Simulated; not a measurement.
# The first electron to leave Og³⁺

Og³⁺ stands in [Rn] 5f14 6d10 7s2 7p3. From which sub-shell is an electron easiest to take? Each removal is a run of its own. The parent's configuration is the lowest that an earlier search found at this level.

Program: a radial shooting solver on a logarithmic mesh, Libxc functionals. Level of theory: scalar-relativistic Kohn-Sham, r2SCAN, spin-polarised, spherical densities, finite nucleus; open shells are filled with parallel spins first. These are calculated values, not measurements, unless marked.

## (1) Starting point

```
element            : oganesson (Z = 118)
charge             : +3
electrons          : 115
configuration      : [Rn] 5f14 6d10 7s2 7p3
nuclear rms radius : 6.1352 fm
```

The outer shells:

Og³⁺
```
[Rn] core
5f [↑↓][↑↓][↑↓][↑↓][↑↓][↑↓][↑↓]
6d [↑↓][↑↓][↑↓][↑↓][↑↓]
7s [↑↓]
7p [↑ ][↑ ][↑ ]
```

In the logs a row gives level, spin channel, occupation and eigenvalue; Etot, Ekin, Encl (electron-nucleus), Eh (Hartree) and Exc are energies, all in hartree; err is the last residual, it the number of iterations.

## (2) The parent, Og³⁺

The parent was computed earlier with the same settings: E = -54162.403243 hartree. Its outer levels (eV):

| level | occupation | energy (eV) |
| --- | --- | --- |
| 6p up | 3 | -142.98 |
| 6p down | 3 | -142.84 |
| 6d up | 5 | -65.644 |
| 6d down | 5 | -65.171 |
| 7s up | 1 | -56.936 |
| 7s down | 1 | -54.753 |
| 7p up | 3 | -33.351 |
| 7p down | 0 | -29.407 |

## (3) Remove 7p: [Rn] 5f14 6d10 7s2 7p2

Input:

```text
Z 118
configuration [Rn] 5f14 6d10 7s2 7p2
relativity scalar-relativistic
functional r2scan,r2scan
spin polarised
nucleus finite rms 6.1352 fm
c 137.035999084
```

Standard output:

```text
1s      1   1.0000       -8193.25291362
2s      1   1.0000       -1718.54313799
2p      1   3.0000       -1236.31905833
3s      1   1.0000        -469.01627829
3p      1   3.0000        -341.14300772
3d      1   5.0000        -272.08665884
4s      1   1.0000        -139.60886623
4p      1   3.0000         -98.29564679
4d      1   5.0000         -71.99605707
4f      1   7.0000         -48.74204564
5s      1   1.0000         -39.75572570
5p      1   3.0000         -25.90992216
5d      1   5.0000         -16.09679478
5f      1   7.0000          -7.24858380
6s      1   1.0000          -9.71972751
6p      1   3.0000          -5.66566600
6d      1   5.0000          -2.81566658
7s      1   1.0000          -2.46846718
7p      1   2.0000          -1.55432548
1s      2   1.0000       -8193.25066698
2s      2   1.0000       -1718.54271346
2p      2   3.0000       -1236.31806630
3s      2   1.0000        -469.01541077
3p      2   3.0000        -341.14224404
3d      2   5.0000        -272.08590509
4s      2   1.0000        -139.60741105
4p      2   3.0000         -98.29437962
4d      2   5.0000         -71.99464744
4f      2   7.0000         -48.74065060
5s      2   1.0000         -39.75182501
5p      2   3.0000         -25.90700265
5d      2   5.0000         -16.09353023
5f      2   7.0000          -7.24415477
6s      2   1.0000          -9.71129455
6p      2   3.0000          -5.66150044
6d      2   5.0000          -2.80195555
7s      2   1.0000          -2.40617039
7p      2   0.0000          -1.43896654
Etot -54161.01484648415
Ekin 75591.84001005623
Encl -147657.79803614123
Eh 18658.438957521463
Exc -753.4957779206031
err 1.1468061583226641e-06
it 12
```

E − E(parent) = 37.780 eV.

## (4) Remove 7s: [Rn] 5f14 6d10 7s1 7p3

Input:

```text
Z 118
configuration [Rn] 5f14 6d10 7s1 7p3
relativity scalar-relativistic
functional r2scan,r2scan
spin polarised
nucleus finite rms 6.1352 fm
c 137.035999084
```

Standard output:

```text
1s      1   1.0000       -8193.34371943
2s      1   1.0000       -1718.62996368
2p      1   3.0000       -1236.40568829
3s      1   1.0000        -469.10377410
3p      1   3.0000        -341.23046160
3d      1   5.0000        -272.17400715
4s      1   1.0000        -139.69733120
4p      1   3.0000         -98.38401965
4d      1   5.0000         -72.08452594
4f      1   7.0000         -48.83054987
5s      1   1.0000         -39.84547248
5p      1   3.0000         -25.99904317
5d      1   5.0000         -16.18591028
5f      1   7.0000          -7.33785313
6s      1   1.0000          -9.80929218
6p      1   3.0000          -5.75226179
6d      1   5.0000          -2.90068647
7s      1   1.0000          -2.55261355
7p      1   3.0000          -1.61975011
1s      2   1.0000       -8193.33807626
2s      2   1.0000       -1718.62836796
2p      2   3.0000       -1236.40335981
3s      2   1.0000        -469.10123779
3p      2   3.0000        -341.22813137
3d      2   5.0000        -272.17170299
4s      2   1.0000        -139.69293310
4p      2   3.0000         -98.37976020
4d      2   5.0000         -72.07990306
4f      2   7.0000         -48.82620479
5s      2   1.0000         -39.83714845
5p      2   3.0000         -25.99183085
5d      2   5.0000         -16.17679507
5f      2   7.0000          -7.32641564
6s      2   1.0000          -9.79281947
6p      2   3.0000          -5.74006651
6d      2   5.0000          -2.85601458
7s      2   0.0000          -2.40249293
7p      2   0.0000          -1.43366515
Etot -54160.1983601525
Ekin 75589.75705292363
Encl -147645.3435197043
Eh 18648.831015408126
Exc -753.4429087799522
err 1.2713645031705036e-06
it 12
```

E − E(parent) = 59.998 eV.

## (5) Remove 6d: [Rn] 5f14 6d9 7s2 7p3

Input:

```text
Z 118
configuration [Rn] 5f14 6d9 7s2 7p3
relativity scalar-relativistic
functional r2scan,r2scan
spin polarised
nucleus finite rms 6.1352 fm
c 137.035999084
```

Standard output:

```text
1s      1   1.0000       -8193.46511674
2s      1   1.0000       -1718.76304378
2p      1   3.0000       -1236.53942185
3s      1   1.0000        -469.23277365
3p      1   3.0000        -341.35892270
3d      1   5.0000        -272.30404917
4s      1   1.0000        -139.82322262
4p      1   3.0000         -98.50878765
4d      1   5.0000         -72.20954771
4f      1   7.0000         -48.95564411
5s      1   1.0000         -39.96870554
5p      1   3.0000         -26.12013966
5d      1   5.0000         -16.30566972
5f      1   7.0000          -7.45633679
6s      1   1.0000          -9.92589680
6p      1   3.0000          -5.85831445
6d      1   5.0000          -2.97818297
7s      1   1.0000          -2.58495254
7p      1   3.0000          -1.63488145
1s      2   1.0000       -8193.46156771
2s      2   1.0000       -1718.75865264
2p      2   3.0000       -1236.53415279
3s      2   1.0000        -469.23032619
3p      2   3.0000        -341.35669979
3d      2   5.0000        -272.30031443
4s      2   1.0000        -139.81797450
4p      2   3.0000         -98.50506820
4d      2   5.0000         -72.20480453
4f      2   7.0000         -48.95063837
5s      2   1.0000         -39.95465358
5p      2   3.0000         -26.10917531
5d      2   5.0000         -16.29502507
5f      2   7.0000          -7.44161592
6s      2   1.0000          -9.89674451
6p      2   3.0000          -5.82062664
6d      2   4.0000          -2.92476061
7s      2   1.0000          -2.47686075
7p      2   0.0000          -1.47323466
Etot -54159.74722478395
Ekin 75591.00245459352
Encl -147633.3434001127
Eh 18635.758306026808
Exc -753.1645852915686
err 9.536892398225322e-07
it 12
```

E − E(parent) = 72.274 eV.

## (6) Remove 6p: [Hg] 5f14 6p5 6d10 7s2 7p3

Input:

```text
Z 118
configuration [Hg] 5f14 6p5 6d10 7s2 7p3
relativity scalar-relativistic
functional r2scan,r2scan
spin polarised
nucleus finite rms 6.1352 fm
c 137.035999084
```

Standard output:

```text
1s      1   1.0000       -8193.61071045
2s      1   1.0000       -1718.88228619
2p      1   3.0000       -1236.65812425
3s      1   1.0000        -469.34545293
3p      1   3.0000        -341.47149436
3d      1   5.0000        -272.41488102
4s      1   1.0000        -139.93508357
4p      1   3.0000         -98.62033977
4d      1   5.0000         -72.32056938
4f      1   7.0000         -49.06666604
5s      1   1.0000         -40.07782238
5p      1   3.0000         -26.22732482
5d      1   5.0000         -16.41110100
5f      1   7.0000          -7.55781460
6s      1   1.0000         -10.01718661
6p      1   3.0000          -5.92609785
6d      1   5.0000          -3.01692508
7s      1   1.0000          -2.59712303
7p      1   3.0000          -1.64115924
1s      2   1.0000       -8193.60028316
2s      2   1.0000       -1718.87896380
2p      2   3.0000       -1236.65230042
3s      2   1.0000        -469.34106420
3p      2   3.0000        -341.46763240
3d      2   5.0000        -272.41052886
4s      2   1.0000        -139.92730004
4p      2   3.0000         -98.61385907
4d      2   5.0000         -72.31316607
4f      2   7.0000         -49.05925301
5s      2   1.0000         -40.05694945
5p      2   3.0000         -26.21181618
5d      2   5.0000         -16.39443304
5f      2   7.0000          -7.53384664
6s      2   1.0000          -9.95745714
6p      2   2.0000          -5.86825050
6d      2   5.0000          -2.96644005
7s      2   1.0000          -2.50716342
7p      2   0.0000          -1.48568521
Etot -54156.85523513281
Ekin 75587.18453615974
Encl -147615.88100055594
Eh 18624.770815770684
Exc -752.9295865072922
err 8.958475532540626e-07
it 12
```

E − E(parent) = 150.97 eV.

## (7) All runs together

| case | final configuration | Δ-SCF (eV) | −ε of the level emptied (eV) |
| --- | --- | --- | --- |
| remove 7p | [Rn] 5f14 6d10 7s2 7p2 | 37.780 | 33.351 |
| remove 7s | [Rn] 5f14 6d10 7s1 7p3 | 59.998 | 54.753 |
| remove 6d | [Rn] 5f14 6d9 7s2 7p3 | 72.274 | 65.171 |
| remove 6p | [Hg] 5f14 6p5 6d10 7s2 7p3 | 150.97 | 142.84 |

In words: Removal from 7p costs least (37.780 eV), ahead of 7s (59.998 eV). 7p is also the highest occupied level of the parent.

Cost: 5 timed runs behind this needed 0.45 to 0.47 s of wall time each (median 0.46 s), on one thread (processor not recorded).
